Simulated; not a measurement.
# GaAs: what a guessed cell relaxes into

Aim: relax a trial structure of GaAs and see where it ends.

Method: DFT PBE+D3(BJ), scalar-relativistic, plane waves, PAW.

1 further run of the same task is left out (it didn't finish).

## 1. The system as given

The structure is hexagonal, space group P6_3/mmc (No. 194). Conventional cell: a = 4.282 Å, b = 4.282 Å, c = 7.560 Å, α = 90.00°, β = 90.00°, γ = 120.00°. Ga (site symmetry -6m2) is surrounded by 3 As at 2.47 Å. As (site symmetry -6m2) has 3 Ga at 2.47 Å as nearest neighbours.

Coordinates:

```
Ga As
1.0
     4.28195    0.00000    0.00000
    -2.14098    3.70828    0.00000
     0.00000    0.00000    7.56000
Ga As
2 2
Direct
  0.00000 0.00000 0.75000
  0.00000 0.00000 0.25000
  0.33333 0.66667 0.75000
  0.66667 0.33333 0.25000
```

A structure generator made this guess: sheets of the BeAs type stacked in turn (P6_3/mmc, No. 194). The dimensions are guesses.

## 2. The guess as it stands, on a coarse mesh

Input file input.yaml:

```yaml
crystal:
  lattice:
    - [4.28195479, 0.0, 0.0]
    - [-2.1409774, 3.70828163, 0.0]
    - [0.0, 0.0, 7.56]
  atoms:
    - { symbol: Ga, position: [0.0, 0.0, 0.75] }
    - { symbol: Ga, position: [0.0, 0.0, 0.25] }
    - { symbol: As, position: [0.33333333, 0.66666667, 0.75] }
    - { symbol: As, position: [0.66666667, 0.33333333, 0.25] }
basis:
  ecutwfc: 420
kpoints:
  mp_grid: { grid: [6, 6, 2] }
hamiltonian:
  xc: pbe
  dispersion: d3bj
scf:
  occupations: { method: gaussian, width: 0.1 }
  lower_state_search: "off"
output:
  forces: true
  stress: true
  eigenvalues: true
```

On the command line:

```
dft run input.yaml --threads 1 --pin off --max-ram 2560MiB --backend cpu --events-out ev --progress --plain --runs-dir out
```

Standard output, shortened:

```text
Warning: RAYON_NUM_THREADS=1 ignored (pool sized by the plan → 1); use --threads N
[...]
Pseudopotentials: kind: paw
Pseudopotential: Ga, paw, valence charge 13, recommended cutoff 420 eV (normal), Ga.paw
Pseudopotential: As, paw, valence charge 15, recommended cutoff 420 eV (normal), As.paw
Functional definition: PBE
[...]
Crystal: 4 atoms, lattice volume = 120.043 Å³
Basis set: ecut = 420 eV, 2335 PW (Γ), exchange–correlation on 60×60×108 points (8 copies of the dense FFT grid, shifted against one another)
Bands: 34, of which v1, the nominal top of the filled ones, is band 28 counted from 1 (27 counted from 0)
Symmetry: 24 space group operations
Space group: P63/mmc (ITA 194), of the structure as read, at distance tolerance 4.9e-5 Å
[...]
SCF converged after 6 iterations
Free energy (F): -17278.624795 eV
[...]
E sigma→0 (E₀):  -17278.620668 eV
Entropy (-TS):   -0.008254 eV (-2.063 meV/atom)
Fermi energy:    5.039058 eV
[...]
--- Forces (eV/Å), atoms counted from 1 ---
  atom   1  Ga     0.00000000     0.00000000     0.00000000
  atom   2  Ga    -0.00000000    -0.00000000     0.00000000
  atom   3  As     0.00000000    -0.00000000     0.00000000
  atom   4  As     0.00000000     0.00000000     0.00000000
[...]
--- Stress (GPa, compression-positive) ---
       -7.227329      -0.000000       0.000000
       -0.000000      -7.227329       0.000000
        0.000000       0.000000      -1.425111
  P = ⅓ Tr σ = -5.2933 GPa (-52.933 kbar)
--- Band table (eV; the first three rows and the last of 14) ---
[...]
```

It took 6.5 s on 1 thread of Arm Neoverse N1, shared host; peak memory 0.37 GiB.

The probe gives pressure -5.3 GPa, largest force 0.00 eV/Å, gap on this mesh none (metal). A guess like this is first relaxed loosely on the coarse mesh.

## 3. Coarse relaxation

Edit input.yaml of step 2 so:

```diff
@@ -24 +24,6 @@
   eigenvalues: true
+relax:
+  adjacent_minimum: "off"
+  f_tol: 0.04
+  max_steps: 70
+  cell: { stress_tol: 0.4 }
```

On the command line:

```
dft run input.yaml --threads 1 --pin off --max-ram 2560MiB --backend cpu --events-out ev --progress --plain --runs-dir out
```

Standard output:

```text
Warning: RAYON_NUM_THREADS=1 ignored (pool sized by the plan → 1); use --threads N
Engine: dft, aarch64-unknown-linux-gnu
[... 4 set-up lines as earlier in the session ...]
  parameter kappa = 0.804
  parameter beta = 0.06672455060314922
  exchange = pbe_x(kappa = kappa, mu = beta*pi^2/3)
  correlation = pbe_c(beta = beta)
Crystal: 4 atoms, lattice volume = 120.043 Å³
Basis set: ecut = 420 eV, 2335 PW (Γ), exchange–correlation on 60×60×108 points (8 copies of the dense FFT grid, shifted against one another)
Bands: 34, of which v1, the nominal top of the filled ones, is band 28 counted from 1 (27 counted from 0)
[... 2 set-up lines as earlier in the session ...]
k-points: 14 of 72
Non-local potential: Ga, projectors of the file, l = 0: 2, l = 1: 2, l = 2: 3, l = 3: 1
Non-local potential: As, projectors of the file, l = 0: 2, l = 1: 2, l = 2: 3, l = 3: 1
PAW form: soft (Blöchl's): semilocal exchange-correlation on the pseudo side does not see the compensation charge
PAW one-centre angular grid: Ga, 590 points (default); XC on 64 Gauss nodes
PAW one-centre angular grid: As, 590 points (default); XC on 64 Gauss nodes
Initial density: superposition of atomic densities (neutral atoms: chi_scale 0, normalization atom), corrected by the library's trained network
Initial wavefunctions: pseudopotential atomic-orbital guess
Functional: x = pbe(κ = 0.804, μ = 0.2195149727645171), c = pbe(β = 0.06672455060314922)
SCF iter   1: F=—  HF=-17278.633519 eV  |F-HF|=—  |Δ(HF+E_count)|=         —  Δρ=3.63e-3  dr2=2.07e-2  ethr=1.77e-3  ⟨swp⟩=5.6  Hψ=1775  notcnv=0  defer=1
preconditioner: auto → LDOS  [insulator: Δε(μ)=0.222 eV  Ē_g=13.830 eV  σ=0.100 eV  W_gap=0.51  n_scr=34 (ndim 8)  ℏωp=20.3 eV  f_vac=0.087  D(μ)=1.64/eV (n_scr^D=2)  ε∞_Penn≈3.2  β→1.0]
SCF iter   2: F=—  HF=-17278.624839 eV  |F-HF|=—  |Δ(HF+E_count)|=   8.68e-3  Δρ=9.60e-4  dr2=1.12e-3  ethr=3.69e-5  ⟨swp⟩=2.0  Hψ=734  notcnv=0  defer=13
SCF iter   3: F=—  HF=-17278.624822 eV  |F-HF|=—  |Δ(HF+E_count)|=   1.73e-5  Δρ=1.82e-4  dr2=6.58e-5  ethr=2.01e-6  ⟨swp⟩=2.0  Hψ=795  notcnv=0  defer=13
SCF iter   4: F=—  HF=-17278.624789 eV  |F-HF|=—  |Δ(HF+E_count)|=   3.26e-5  Δρ=8.53e-5  dr2=7.09e-6  ethr=1.18e-7  ⟨swp⟩=2.0  Hψ=851  notcnv=0  defer=13
SCF iter   5: F=—  HF=-17278.624795 eV  |F-HF|=—  |Δ(HF+E_count)|=   5.67e-6  Δρ=3.74e-5  dr2=9.29e-7  ethr=1.27e-8  ⟨swp⟩=2.0  Hψ=851  notcnv=0  defer=13
SCF iter   6: F=-17278.624795 eV  HF=-17278.624795 eV  |F-HF|=1.67e-7  |Δ(HF+E_count)|=   2.45e-7  Δρ=8.61e-6  dr2=6.77e-8  ethr=1.79e-10  ⟨swp⟩=6.9  Hψ=2207  notcnv=0
SCF 1 converged in 6 iterations: F = -17278.624795 eV  dr2 = 6.77e-8
relax step   1: F+E_penalty+E_count = -17278.62479517 eV  Δ(F+E_penalty+E_count) = +0.000e0 eV  max|allowed force component| = 1.868e-16 eV/Å  Δτ_max = 0.0000 Å  P = -5.293 GPa  Ω = 120.043 Å³  (6 SCF iters, dr2 threshold 1.00e-7 eV, accepted)
Crystal: 4 atoms, lattice volume = 106.473 Å³
Basis set: ecut = 420 eV, 2029 PW (Γ), exchange–correlation on 60×60×108 points (8 copies of the dense FFT grid, shifted against one another)
Initial density: handed on by an earlier stage of this run
Initial wavefunctions: those handed on with the density
iter 1 solved again at ethr=4.13e-5 eV; its pass at ethr=3.10e-3 eV (dr2=2.31e-2 eV) is discarded
SCF iter   1: F=—  HF=-17278.915109 eV  |F-HF|=—  |Δ(HF+E_count)|=         —  Δρ=4.54e-3  dr2=2.32e-2  ethr=4.13e-5  ⟨swp⟩=1.1  Hψ=2301  notcnv=0
preconditioner: auto → LDOS  [metal: Δε(μ)=0.073 eV  Ē_g=14.335 eV  σ=0.100 eV  W_gap=0.39  n_scr=22 (ndim 8)  ℏωp=21.6 eV  f_vac=0.039  D(μ)=1.91/eV (n_scr^D=10)  β→1.0]
SCF iter   2: F=—  HF=-17278.909818 eV  |F-HF|=—  |Δ(HF+E_count)|=   5.29e-3  Δρ=1.15e-3  dr2=9.63e-4  ethr=4.13e-5  ⟨swp⟩=2.0  Hψ=622  notcnv=0
SCF iter   3: F=—  HF=-17278.910098 eV  |F-HF|=—  |Δ(HF+E_count)|=   2.80e-4  Δρ=6.09e-4  dr2=2.39e-4  ethr=1.72e-6  ⟨swp⟩=2.0  Hψ=873  notcnv=0
SCF iter   4: F=—  HF=-17278.909835 eV  |F-HF|=—  |Δ(HF+E_count)|=   2.63e-4  Δρ=1.08e-4  dr2=2.24e-5  ethr=4.27e-7  ⟨swp⟩=2.0  Hψ=868  notcnv=0
SCF iter   5: F=—  HF=-17278.909839 eV  |F-HF|=—  |Δ(HF+E_count)|=   3.33e-6  Δρ=4.45e-5  dr2=2.30e-6  ethr=4.01e-8  ⟨swp⟩=2.0  Hψ=873  notcnv=0
SCF iter   6: F=-17278.909838 eV  HF=-17278.909838 eV  |F-HF|=5.83e-8  |Δ(HF+E_count)|=   6.95e-8  Δρ=1.54e-5  dr2=3.45e-7  ethr=7.14e-10  ⟨swp⟩=6.4  Hψ=2118  notcnv=0
SCF 2 converged in 6 iterations: F = -17278.909838 eV  dr2 = 3.45e-7
relax step   2: F+E_penalty+E_count = -17278.90983850 eV  Δ(F+E_penalty+E_count) = -2.850e-1 eV  max|allowed force component| = 2.359e-16 eV/Å  Δτ_max = 0.0000 Å  P = -1.163 GPa  Ω = 106.473 Å³  energy of the carried Pulay correction = +2.221e-3 eV  (6 SCF iters, dr2 threshold 4.00e-7 eV, accepted)
Crystal: 4 atoms, lattice volume = 99.230 Å³
Basis set: ecut = 420 eV, 1943 PW (Γ), exchange–correlation on 60×60×108 points (8 copies of the dense FFT grid, shifted against one another)
iter 1 solved again at ethr=1.15e-5 eV; its pass at ethr=3.10e-3 eV (dr2=6.43e-3 eV) is discarded
SCF iter   1: F=—  HF=-17278.956348 eV  |F-HF|=—  |Δ(HF+E_count)|=         —  Δρ=2.37e-3  dr2=6.03e-3  ethr=1.15e-5  ⟨swp⟩=2.0  Hψ=2847  notcnv=0
preconditioner: auto → LDOS  [metal: Δε(μ)=0.037 eV  Ē_g=14.475 eV  σ=0.100 eV  W_gap=0.21  n_scr=22 (ndim 8)  ℏωp=22.4 eV  f_vac=0.033  D(μ)=1.88/eV (n_scr^D=10)  β→1.0]
SCF iter   2: F=—  HF=-17278.955673 eV  |F-HF|=—  |Δ(HF+E_count)|=   6.76e-4  Δρ=9.19e-4  dr2=6.98e-4  ethr=1.08e-5  ⟨swp⟩=2.0  Hψ=733  notcnv=0
SCF iter   3: F=—  HF=-17278.955731 eV  |F-HF|=—  |Δ(HF+E_count)|=   5.86e-5  Δρ=7.29e-4  dr2=3.77e-4  ethr=1.25e-6  ⟨swp⟩=3.0  Hψ=863  notcnv=0
SCF iter   4: F=—  HF=-17278.955447 eV  |F-HF|=—  |Δ(HF+E_count)|=   2.84e-4  Δρ=2.82e-4  dr2=7.38e-5  ethr=6.74e-7  ⟨swp⟩=2.2  Hψ=687  notcnv=0
SCF iter   5: F=—  HF=-17278.955411 eV  |F-HF|=—  |Δ(HF+E_count)|=   3.66e-5  Δρ=6.74e-5  dr2=3.03e-6  ethr=1.32e-7  ⟨swp⟩=2.0  Hψ=731  notcnv=0
SCF iter   6: F=-17278.955409 eV  HF=-17278.955409 eV  |F-HF|=6.99e-8  |Δ(HF+E_count)|=   1.75e-6  Δρ=7.58e-6  dr2=5.10e-8  ethr=7.14e-10  ⟨swp⟩=5.7  Hψ=2720  notcnv=0
SCF 3 converged in 6 iterations: F = -17278.955409 eV  dr2 = 5.10e-8
relax step   3: F+E_penalty+E_count = -17278.95540884 eV  Δ(F+E_penalty+E_count) = -4.557e-2 eV  max|allowed force component| = 1.486e-16 eV/Å  Δτ_max = 0.0000 Å  P = +0.624 GPa  Ω = 99.230 Å³  energy of the carried Pulay correction = +3.552e-3 eV  (6 SCF iters, dr2 threshold 4.00e-7 eV, accepted)
Crystal: 4 atoms, lattice volume = 94.455 Å³
Basis set: ecut = 420 eV, 1809 PW (Γ), exchange–correlation on 60×60×108 points (8 copies of the dense FFT grid, shifted against one another)
iter 1 solved again at ethr=1.11e-5 eV; its pass at ethr=3.10e-3 eV (dr2=6.20e-3 eV) is discarded
SCF iter   1: F=—  HF=-17278.979723 eV  |F-HF|=—  |Δ(HF+E_count)|=         —  Δρ=2.18e-3  dr2=6.35e-3  ethr=1.11e-5  ⟨swp⟩=2.0  Hψ=3244  notcnv=0
preconditioner: auto → LDOS  [insulator: Δε(μ)=0.148 eV  Ē_g=14.522 eV  σ=0.100 eV  W_gap=0.69  n_scr=22 (ndim 8)  ℏωp=22.9 eV  f_vac=0.030  D(μ)=1.29/eV (n_scr^D=2)  ε∞_Penn≈3.5  β→1.0]
SCF iter   2: F=—  HF=-17278.978941 eV  |F-HF|=—  |Δ(HF+E_count)|=   7.82e-4  Δρ=1.18e-3  dr2=2.02e-3  ethr=1.11e-5  ⟨swp⟩=2.9  Hψ=1113  notcnv=0
SCF iter   3: F=—  HF=-17278.978275 eV  |F-HF|=—  |Δ(HF+E_count)|=   6.65e-4  Δρ=4.91e-4  dr2=1.73e-4  ethr=3.61e-6  ⟨swp⟩=3.8  Hψ=1137  notcnv=0
SCF iter   4: F=—  HF=-17278.978150 eV  |F-HF|=—  |Δ(HF+E_count)|=   1.25e-4  Δρ=1.12e-4  dr2=1.10e-5  ethr=3.08e-7  ⟨swp⟩=3.6  Hψ=1028  notcnv=0
SCF iter   5: F=—  HF=-17278.978156 eV  |F-HF|=—  |Δ(HF+E_count)|=   6.14e-6  Δρ=2.99e-5  dr2=4.26e-7  ethr=1.96e-8  ⟨swp⟩=2.0  Hψ=873  notcnv=0
SCF iter   6: F=-17278.978157 eV  HF=-17278.978157 eV  |F-HF|=1.04e-7  |Δ(HF+E_count)|=   5.41e-7  Δρ=8.96e-6  dr2=3.31e-8  ethr=7.14e-10  ⟨swp⟩=7.6  Hψ=2555  notcnv=0
SCF 4 converged in 6 iterations: F = -17278.978157 eV  dr2 = 3.31e-8
relax step   4: F+E_penalty+E_count = -17278.97815686 eV  Δ(F+E_penalty+E_count) = -2.275e-2 eV  max|allowed force component| = 2.192e-16 eV/Å  Δτ_max = 0.0000 Å  P = +0.944 GPa  Ω = 94.455 Å³  energy of the carried Pulay correction = +4.498e-3 eV  (6 SCF iters, dr2 threshold 4.00e-7 eV, accepted)
Crystal: 4 atoms, lattice volume = 95.282 Å³
iter 1 solved again at ethr=1.40e-6 eV; its pass at ethr=3.10e-3 eV (dr2=7.82e-4 eV) is discarded
SCF iter   1: F=—  HF=-17278.983149 eV  |F-HF|=—  |Δ(HF+E_count)|=         —  Δρ=7.34e-4  dr2=7.78e-4  ethr=1.40e-6  ⟨swp⟩=3.0  Hψ=2883  notcnv=0
preconditioner: auto → LDOS  [insulator: Δε(μ)=0.169 eV  Ē_g=14.432 eV  σ=0.100 eV  W_gap=0.76  n_scr=22 (ndim 8)  ℏωp=22.8 eV  f_vac=0.033  D(μ)=1.23/eV (n_scr^D=2)  ε∞_Penn≈3.5  β→1.0]
SCF iter   2: F=—  HF=-17278.983021 eV  |F-HF|=—  |Δ(HF+E_count)|=   1.28e-4  Δρ=2.78e-4  dr2=1.20e-4  ethr=1.39e-6  ⟨swp⟩=3.0  Hψ=896  notcnv=0
SCF iter   3: F=—  HF=-17278.982994 eV  |F-HF|=—  |Δ(HF+E_count)|=   2.71e-5  Δρ=1.23e-4  dr2=1.94e-5  ethr=2.15e-7  ⟨swp⟩=2.0  Hψ=874  notcnv=0
SCF iter   4: F=—  HF=-17278.982983 eV  |F-HF|=—  |Δ(HF+E_count)|=   1.09e-5  Δρ=3.33e-5  dr2=1.43e-6  ethr=3.47e-8  ⟨swp⟩=2.3  Hψ=881  notcnv=0
SCF iter   5: F=-17278.982982 eV  HF=-17278.982983 eV  |F-HF|=1.31e-7  |Δ(HF+E_count)|=   1.19e-7  Δρ=1.31e-5  dr2=1.30e-7  ethr=7.14e-10  ⟨swp⟩=8.6  Hψ=2758  notcnv=0
SCF 5 converged in 5 iterations: F = -17278.982982 eV  dr2 = 1.30e-7
relax step   5: F+E_penalty+E_count = -17278.98298238 eV  Δ(F+E_penalty+E_count) = -4.826e-3 eV  max|allowed force component| = 9.714e-17 eV/Å  Δτ_max = 0.0000 Å  P = +0.026 GPa  Ω = 95.282 Å³  energy of the carried Pulay correction = +4.346e-3 eV  (5 SCF iters, dr2 threshold 4.00e-7 eV, accepted)
Basis set: ecut = 420 eV, 1809 PW (Γ), exchange–correlation on 60×60×90 points (8 copies of the dense FFT grid, shifted against one another)
Initial wavefunctions: pseudopotential atomic-orbital guess (no wavefunctions were taken with the density)
iter 1 solved again at ethr=2.39e-7 eV; its pass at ethr=3.10e-3 eV (dr2=1.34e-4 eV) is discarded
SCF iter   1: F=—  HF=-17278.979836 eV  |F-HF|=—  |Δ(HF+E_count)|=         —  Δρ=1.86e-4  dr2=1.11e-5  ethr=2.39e-7  ⟨swp⟩=2.4  Hψ=2803  notcnv=0
preconditioner: auto → LDOS  [insulator: Δε(μ)=0.169 eV  Ē_g=14.430 eV  σ=0.100 eV  W_gap=0.76  n_scr=22 (ndim 8)  ℏωp=22.8 eV  f_vac=0.031  D(μ)=1.23/eV (n_scr^D=2)  ε∞_Penn≈3.5  β→1.0]
SCF iter   2: F=—  HF=-17278.979857 eV  |F-HF|=—  |Δ(HF+E_count)|=   2.13e-5  Δρ=1.61e-4  dr2=1.24e-5  ethr=1.99e-8  ⟨swp⟩=2.6  Hψ=902  notcnv=0
SCF iter   3: F=—  HF=-17278.979848 eV  |F-HF|=—  |Δ(HF+E_count)|=   9.78e-6  Δρ=8.41e-5  dr2=4.62e-6  ethr=1.99e-8  ⟨swp⟩=2.3  Hψ=884  notcnv=0
SCF iter   4: F=—  HF=-17278.979843 eV  |F-HF|=—  |Δ(HF+E_count)|=   4.49e-6  Δρ=2.12e-5  dr2=2.62e-7  ethr=8.25e-9  ⟨swp⟩=2.0  Hψ=715  notcnv=0
SCF iter   5: F=—  HF=-17278.979843 eV  |F-HF|=—  |Δ(HF+E_count)|=   3.95e-7  Δρ=3.25e-6  dr2=7.42e-9  ethr=4.67e-10  ⟨swp⟩=2.0  Hψ=871  notcnv=0
SCF iter   6: F=-17278.979843 eV  HF=-17278.979843 eV  |F-HF|=5.82e-11  |Δ(HF+E_count)|=   6.16e-9  Δρ=2.84e-7  dr2=6.00e-11  ethr=4.57e-12  ⟨swp⟩=4.6  Hψ=1784  notcnv=0
SCF 6 converged in 6 iterations: F = -17278.979843 eV  dr2 = 6.00e-11
relax step   6: F+E_penalty+E_count = -17278.97984277 eV  Δ(F+E_penalty+E_count) = +3.140e-3 eV  max|allowed force component| = 8.674e-17 eV/Å  Δτ_max = 0.0000 Å  P = +0.010 GPa  Ω = 95.282 Å³  stress off target by 1.71e-1 GPa  SCF on the basis re-selected at this cell (its energy is not comparable with the rows above)  (6 SCF iters)
basis re-selected at this cell: Δ(F+E_penalty+E_count) = +3.140e-3 eV, ΔP = -0.017 GPa vs the last step (what re-selecting the basis moved, of the pressure what is left beyond the Pulay correction that the steps carried, after the strain that the cell walked since its last selection, with what the two solves' SCF thresholds leave and, on support functions, any second-order correction that the steps lacked; it is no measure of the basis error at this ecutwfc). The dense FFT grid was sized anew with the basis: this SCF ran on 30×30×45 points, the steps before it on 30×30×54, so part of this shift can come from that change (see relax.cell in the input reference). This SCF's stress stands 1.71e-1 GPa from its target on what of the cell is left free (relax.cell.stress_tol is 4.00e-1 GPa) and its largest allowed force component is 8.67e-17 eV/Å (relax.f_tol is 4.00e-2 eV/Å): within both
SCF converged after 6 iterations
Free energy (F): -17278.979843 eV
Harris-Foulkes:  -17278.979843 eV  (|F-HF|=5.82e-11)
Internal energy: -17278.973682 eV  (E = F + TS)
E sigma→0 (E₀):  -17278.976762 eV
Entropy (-TS):   -0.006161 eV (-1.540 meV/atom)
Fermi energy:    8.087666 eV
--- Per-component energies (eV) ---
  E_band       = -668.237159
  E_kinetic    = 435.956912
  E_local      = -7937.734287  (includes V_loc(G=0)·N_el)
  E_nonlocal   = -493.214050
  E_hartree    = 3977.374154
  E_xc         = -295.530406
  E_vxc        = -272.882307  (∫ρ·V_xc dr)
  E_paw        = -7646.146821  (= ΣΔE_a)
  E_vpaw       = -355.110915  (= ΣTr[D̂ρ^β])
  E_aug_tail   = -0.000235  (compensation charges beyond the density's cutoff)
  E_ewald      = -5318.442843
  E_disp       = -1.236105  (pairwise vdW)
  E_smearing   = -0.006161  (= −TS)
  E_closure    = -0.000000  (closes the sum)
  Σ components = -17278.979843   (vs F -17278.979843, Δ=0.00e0)
--- Forces (eV/Å), atoms counted from 1 ---
  atom   1  Ga     0.00000000     0.00000000     0.00000000
  atom   2  Ga    -0.00000000    -0.00000000     0.00000000
  atom   3  As    -0.00000000    -0.00000000     0.00000000
  atom   4  As     0.00000000     0.00000000     0.00000000
  max |Σ_I F_I| component: 9.71e-17 eV/Å
--- Stress (GPa, compression-positive) ---
        0.099882       0.000000       0.000000
        0.000000       0.099882       0.000000
        0.000000       0.000000      -0.171070
  P = ⅓ Tr σ = 0.0096 GPa (0.096 kbar)
--- Band table (eV; the first three rows and the last of 14) ---
  k-point 0: bands = ["-27.7794", "-27.7794", "-27.7794", "-27.7794", "-27.6971", "-27.6971", "-27.6963", "-27.6963", "-27.6839", "-27.6838", "-7.7309", "-7.6524", "-7.5942", "-7.5942", "-7.5863", "-7.5863", "-7.5568", "-7.5568", "-7.5152", "-7.5152", "-4.8375", "-3.7095", "3.2069", "6.1528", "6.1528", "6.2432", "6.3169", "6.3169", "7.4796", "8.1748", "11.6285", "11.6285", "11.6736", "11.6736"]
  k-point 1: bands = ["-27.7794", "-27.7794", "-27.7794", "-27.7794", "-27.6967", "-27.6967", "-27.6967", "-27.6967", "-27.6839", "-27.6839", "-7.6915", "-7.6915", "-7.5903", "-7.5903", "-7.5903", "-7.5903", "-7.5361", "-7.5361", "-7.5361", "-7.5361", "-4.3454", "-4.3454", "4.9512", "4.9512", "6.2564", "6.2564", "6.2564", "6.2564", "7.2846", "7.2846", "11.4175", "11.4175", "11.4175", "11.4175"]
  k-point 2: bands = ["-27.7796", "-27.7795", "-27.7793", "-27.7792", "-27.6971", "-27.6971", "-27.6964", "-27.6963", "-27.6837", "-27.6836", "-7.7193", "-7.6533", "-7.5949", "-7.5837", "-7.5835", "-7.5763", "-7.5612", "-7.5574", "-7.5174", "-7.5155", "-4.5775", "-3.5130", "3.4994", "3.5276", "4.3183", "5.4753", "6.1863", "8.1557", "8.3817", "9.1473", "10.9593", "11.4220", "11.8471", "12.2941"]
  k-point 13: bands = ["-27.7793", "-27.7793", "-27.7793", "-27.7793", "-27.6969", "-27.6969", "-27.6969", "-27.6969", "-27.6829", "-27.6829", "-7.6510", "-7.6510", "-7.6040", "-7.6040", "-7.5478", "-7.5478", "-7.5462", "-7.5462", "-7.5411", "-7.5411", "-2.7627", "-2.7627", "0.5577", "0.5577", "3.2563", "3.2563", "7.4611", "7.4611", "9.4077", "9.4077", "12.6339", "12.6339", "12.8415", "12.8415"]
--- Relaxed structure (5 steps of the walk, 5 accepted, 1 SCFs on fresh bases) ---
  F+E_penalty+E_count = -17278.97984277 eV   max|allowed force component| = 8.674e-17 eV/Å   (the final SCF, on the basis selected at the relaxed cell)
  cell:  # Å, volume = 95.2825 Å³
    - [4.123297856115057, 2.7797900676507956e-9, 0.0]
    - [-2.0616489304648975, 3.5708806893756573, 0.0]
    - [0.0, 0.0, 6.471322318462867]
  atoms:
    - { symbol: Ga, position: [8.240141341685803e-33, 3.046906929175597e-33, 0.7499999999999999] }
    - { symbol: Ga, position: [-7.40916672224159e-33, -1.384957692227811e-33, 0.24999999999999997] }
    - { symbol: As, position: [0.33333333333333337, 0.6666666666666665, 0.7499999999999999] }
    - { symbol: As, position: [0.6666666666666667, 0.3333333333333333, 0.24999999999999997] }
```

It took 43 s on 1 thread of Arm Neoverse N1, shared host; peak memory 0.39 GiB.

Step by step:

```csv
step,energy from step 1 (eV/cell),largest force component (eV/Å),pressure (GPa),volume (Å³)
1,0.0000,0.0000,-5.29,120.04
2,-0.2850,0.0000,-1.16,106.47
3,-0.3306,0.0000,0.62,99.23
4,-0.3534,0.0000,0.94,94.45
5,-0.3582,0.0000,0.03,95.28
6,-0.3550,0.0000,0.01,95.28
```

Step 1 is the start. Step 6 repeats the geometry before it on a plane-wave basis chosen anew for that cell, so its energy need not be comparable with the rows above.

|  | before | after | change |
| --- | --- | --- | --- |
| a (Å) | 4.282 | 4.123 | -3.7 % |
| b (Å) | 4.282 | 4.123 | -3.7 % |
| c (Å) | 7.560 | 6.471 | -14.4 % |
| volume (Å³/atom) | 30.01 | 23.82 | -20.6 % |
| shortest distance (Å) | 2.472 | 2.381 | -3.7 % |
| space group (0.01 Å) | P6_3/mmc | P6_3/mmc | same |

The run keeps the 24 symmetry operations of the start, so it could not have lowered the symmetry.

(Part 1 of 3 ends here.)
